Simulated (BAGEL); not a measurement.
**HF/6-31G(d) (density fitting with qzvpp-jkfit, spherical functions) run of CH4 (methane)**

What is the electronic atomisation energy of CH4 (methane) at HF/6-31G* (density fitting with qzvpp-jkfit, spherical functions)? 

The calculation is run with BAGEL 1.2.2.

15 further runs of the same task are left out: 3 that didn't finish, 12 set aside as unsound or not needed.

## 1. The structure to begin with

The species is CH4 (5 atoms), meant as a singlet with charge 0. As SMILES, `C`. The coordinates come from a PBE0-D4/def2-TZVP relaxation.

Bond lengths: C1–H2 1.090 Å, C1–H3 1.090 Å, C1–H4 1.090 Å, C1–H5 1.090 Å. Angles: H2–C1–H3 109.5°, H2–C1–H4 109.5°, H2–C1–H5 109.5°, H3–C1–H4 109.5°, H3–C1–H5 109.5°, H4–C1–H5 109.5°.

## 2. The energy at HF/6-31G(d) (density fitting with qzvpp-jkfit, spherical functions)

input.json reads:

```json
{ "bagel" : [

{
  "title" : "molecule",
  "basis" : "6-31gs.json",
  "df_basis" : "qzvpp-jkfit",
  "angstrom" : "true",
  "geometry" : [
    { "atom" : "C", "xyz" : [    0.000000,    0.000000,    0.000000 ] },
    { "atom" : "H", "xyz" : [    0.159000,   -0.243200,    1.050200 ] },
    { "atom" : "H", "xyz" : [   -1.006700,    0.395200,   -0.132900 ] },
    { "atom" : "H", "xyz" : [    0.119700,   -0.899500,   -0.603300 ] },
    { "atom" : "H", "xyz" : [    0.728100,    0.747400,   -0.313900 ] }
  ]
},
{
  "title" : "hf"
},
{
  "title" : "print",
  "file" : "orbitals.molden",
  "orbitals" : "true"
}

]}
```

The basis set 6-31G* is read from a file made from the Basis Set Exchange's data (not shown).

On the command line:

```bash
$ BAGEL_NUM_THREADS=1 BAGEL input.json > input.out
```

The log of the run:

```text
* using 1 threads per process

  ===============================================================
  ===============================================================

  *** Geometry ***

  { "atom" : "C", "xyz" : [      0.000000,      0.000000,      0.000000 ] },
  { "atom" : "H", "xyz" : [      0.300466,     -0.459581,      1.984590 ] },
  { "atom" : "H", "xyz" : [     -1.902387,      0.746820,     -0.251145 ] },
  { "atom" : "H", "xyz" : [      0.226200,     -1.699809,     -1.140072 ] },
  { "atom" : "H", "xyz" : [      1.375910,      1.412381,     -0.593185 ] },

  Number of auxiliary basis functions:      147

  Since a DF basis is specified, we compute 2- and 3-index integrals:
    o Being stored without compression. Storage requirement is 0.001 GB

  Number of basis functions:       22
  Number of electrons      :       10

    * METHOD: MOLECULE                             0.01

  *** RHF ***

  === Nuclear Repulsion ===
    13.4397642716

      * DIIS with orbital gradients will be used.

  === RHF iteration (6-31gs.json) ===
      0        -40.15266443          0.03269533           0.00
      1        -40.18967996          0.01022845           0.00
      2        -40.19443898          0.00268669           0.00
      3        -40.19475800          0.00014966           0.00
      4        -40.19476017          0.00001551           0.00
      5        -40.19476019          0.00000164           0.00
      6        -40.19476019          0.00000008           0.00
      7        -40.19476019          0.00000001           0.00
      8        -40.19476019          0.00000000           0.00
    * SCF iteration converged.

    * Permanent dipole moment:
           (   -0.000010,    -0.000013,    -0.000011) a.u.

    * METHOD: HF                                   0.02

    * METHOD: PRINT                                0.00

  ===============================================================
```

Run time: 0.16 s. Hardware: 1 thread of Arm Neoverse V2, shared host.

## 3. The C atom, same level

calc.json reads:

```json
{ "bagel" : [

{
  "title" : "molecule",
  "basis" : "6-31gs.json",
  "df_basis" : "qzvpp-jkfit",
  "angstrom" : "true",
  "geometry" : [
    { "atom" : "C", "xyz" : [    0.000000,    0.000000,    0.000000 ] }
  ]
},
{ "title" : "uhf", "nopen" : 2 },
{ "title" : "print", "file" : "orbitals.molden", "orbitals" : "true" }

]}
```

The basis set 6-31G* is read from a file made from the Basis Set Exchange's data (not shown).

On the command line:

```bash
$ BAGEL_NUM_THREADS=1 BAGEL calc.json > calc.out
```

The log of the run:

```text
* using 1 threads per process

  ===============================================================
  ===============================================================

  *** Geometry ***

  { "atom" : "C", "xyz" : [      0.000000,      0.000000,      0.000000 ] },

  Number of auxiliary basis functions:       75

  Since a DF basis is specified, we compute 2- and 3-index integrals:
    o Being stored without compression. Storage requirement is 0.000 GB

  Number of basis functions:       14
  Number of electrons      :        6

    * METHOD: MOLECULE                             0.01

  *** Open-shell HF ***

  === Nuclear Repulsion ===
     0.0000000000

      * DIIS with orbital gradients will be used.

  === UHF iteration (6-31gs.json) ===
      0        -37.66117580          0.01874557           0.00
      1        -37.67797810          0.00625814           0.00
      2        -37.68011489          0.00248107           0.00
      3        -37.68056677          0.00007728           0.00
      4        -37.68057114          0.00001903           0.00
      5        -37.68057148          0.00000256           0.00
      6        -37.68057148          0.00000067           0.00
      7        -37.68057148          0.00000000           0.00
    * SCF iteration converged.

    * S^2 (UHF) is 2.0047

    * Permanent dipole moment:
           (   -0.000000,    -0.000000,    -0.000000) a.u.

    * METHOD: UHF                                  0.01

    * METHOD: PRINT                                0.00

  ===============================================================
```

It took 0.14 s on 1 thread of Arm Neoverse V2, shared host.

## 4. The H atom, same level

input.json reads:

```json
{ "bagel": [

{
  "title": "molecule",
  "basis": "6-31gs.json",
  "df_basis": "qzvpp-jkfit",
  "angstrom": true,
  "geometry": [
    { "atom": "H", "xyz": [       0.000000,       0.000000,       0.000000 ] }
  ]
},

{ "title": "uhf", "charge": 0, "nopen": 1 },

{ "title": "print", "file": "orbitals.molden", "orbitals": true }

]}
```

The basis set 6-31G* is read from a file made from the Basis Set Exchange's data (not shown).

On the command line:

```bash
$ BAGEL_NUM_THREADS=1 BAGEL input.json > input.out
```

The log of the run:

```text
* using 1 threads per process

  ===============================================================
  ===============================================================

  *** Geometry ***

  { "atom" : "H", "xyz" : [      0.000000,      0.000000,      0.000000 ] },

  Number of auxiliary basis functions:       18

  Since a DF basis is specified, we compute 2- and 3-index integrals:
    o Being stored without compression. Storage requirement is 0.000 GB

  Number of basis functions:        2
  Number of electrons      :        1

    * METHOD: MOLECULE                             0.01

  *** Open-shell HF ***

  === Nuclear Repulsion ===
     0.0000000000

      * DIIS with orbital gradients will be used.

  === UHF iteration (6-31gs.json) ===
      0         -0.49072816          0.08996690           0.00
      1         -0.49744587          0.02923745           0.00
      2         -0.49815036          0.00947238           0.00
      3         -0.49823291          0.00000000           0.00
    * SCF iteration converged.

    * S^2 (UHF) is 0.7500

    * Permanent dipole moment:
           (    0.000000,     0.000000,     0.000000) a.u.

    * METHOD: UHF                                  0.01

    * METHOD: PRINT                                0.00

  ===============================================================
```

Run time: 0.14 s. Hardware: 1 thread of Arm Neoverse V2, shared host.

## 5. Outcome

Level: HF/6-31G* (density fitting with qzvpp-jkfit, spherical functions).

```
                     quantity         value
       molecule: total energy  -40.19476 Eh
      molecule: dipole moment        0.00 D
        molecule: HOMO energy     -14.82 eV
        molecule: LUMO energy       6.97 eV
      molecule: HOMO–LUMO gap      21.79 eV
         C atom: total energy  -37.68057 Eh
        C atom: dipole moment        0.00 D
                 C atom: ⟨S²⟩         2.005
         H atom: total energy   -0.49823 Eh
        H atom: dipole moment        0.00 D
                 H atom: ⟨S²⟩         0.750
electronic atomisation energy     14.184 eV
```

Taking the molecule apart into free atoms costs 14.18 eV (1369 kJ/mol), before zero-point energy and without spin-orbit coupling. Hartree–Fock lacks the correlation of the bonding pairs, which as a rule makes this value much too low; in minimal bases other errors can mask that.
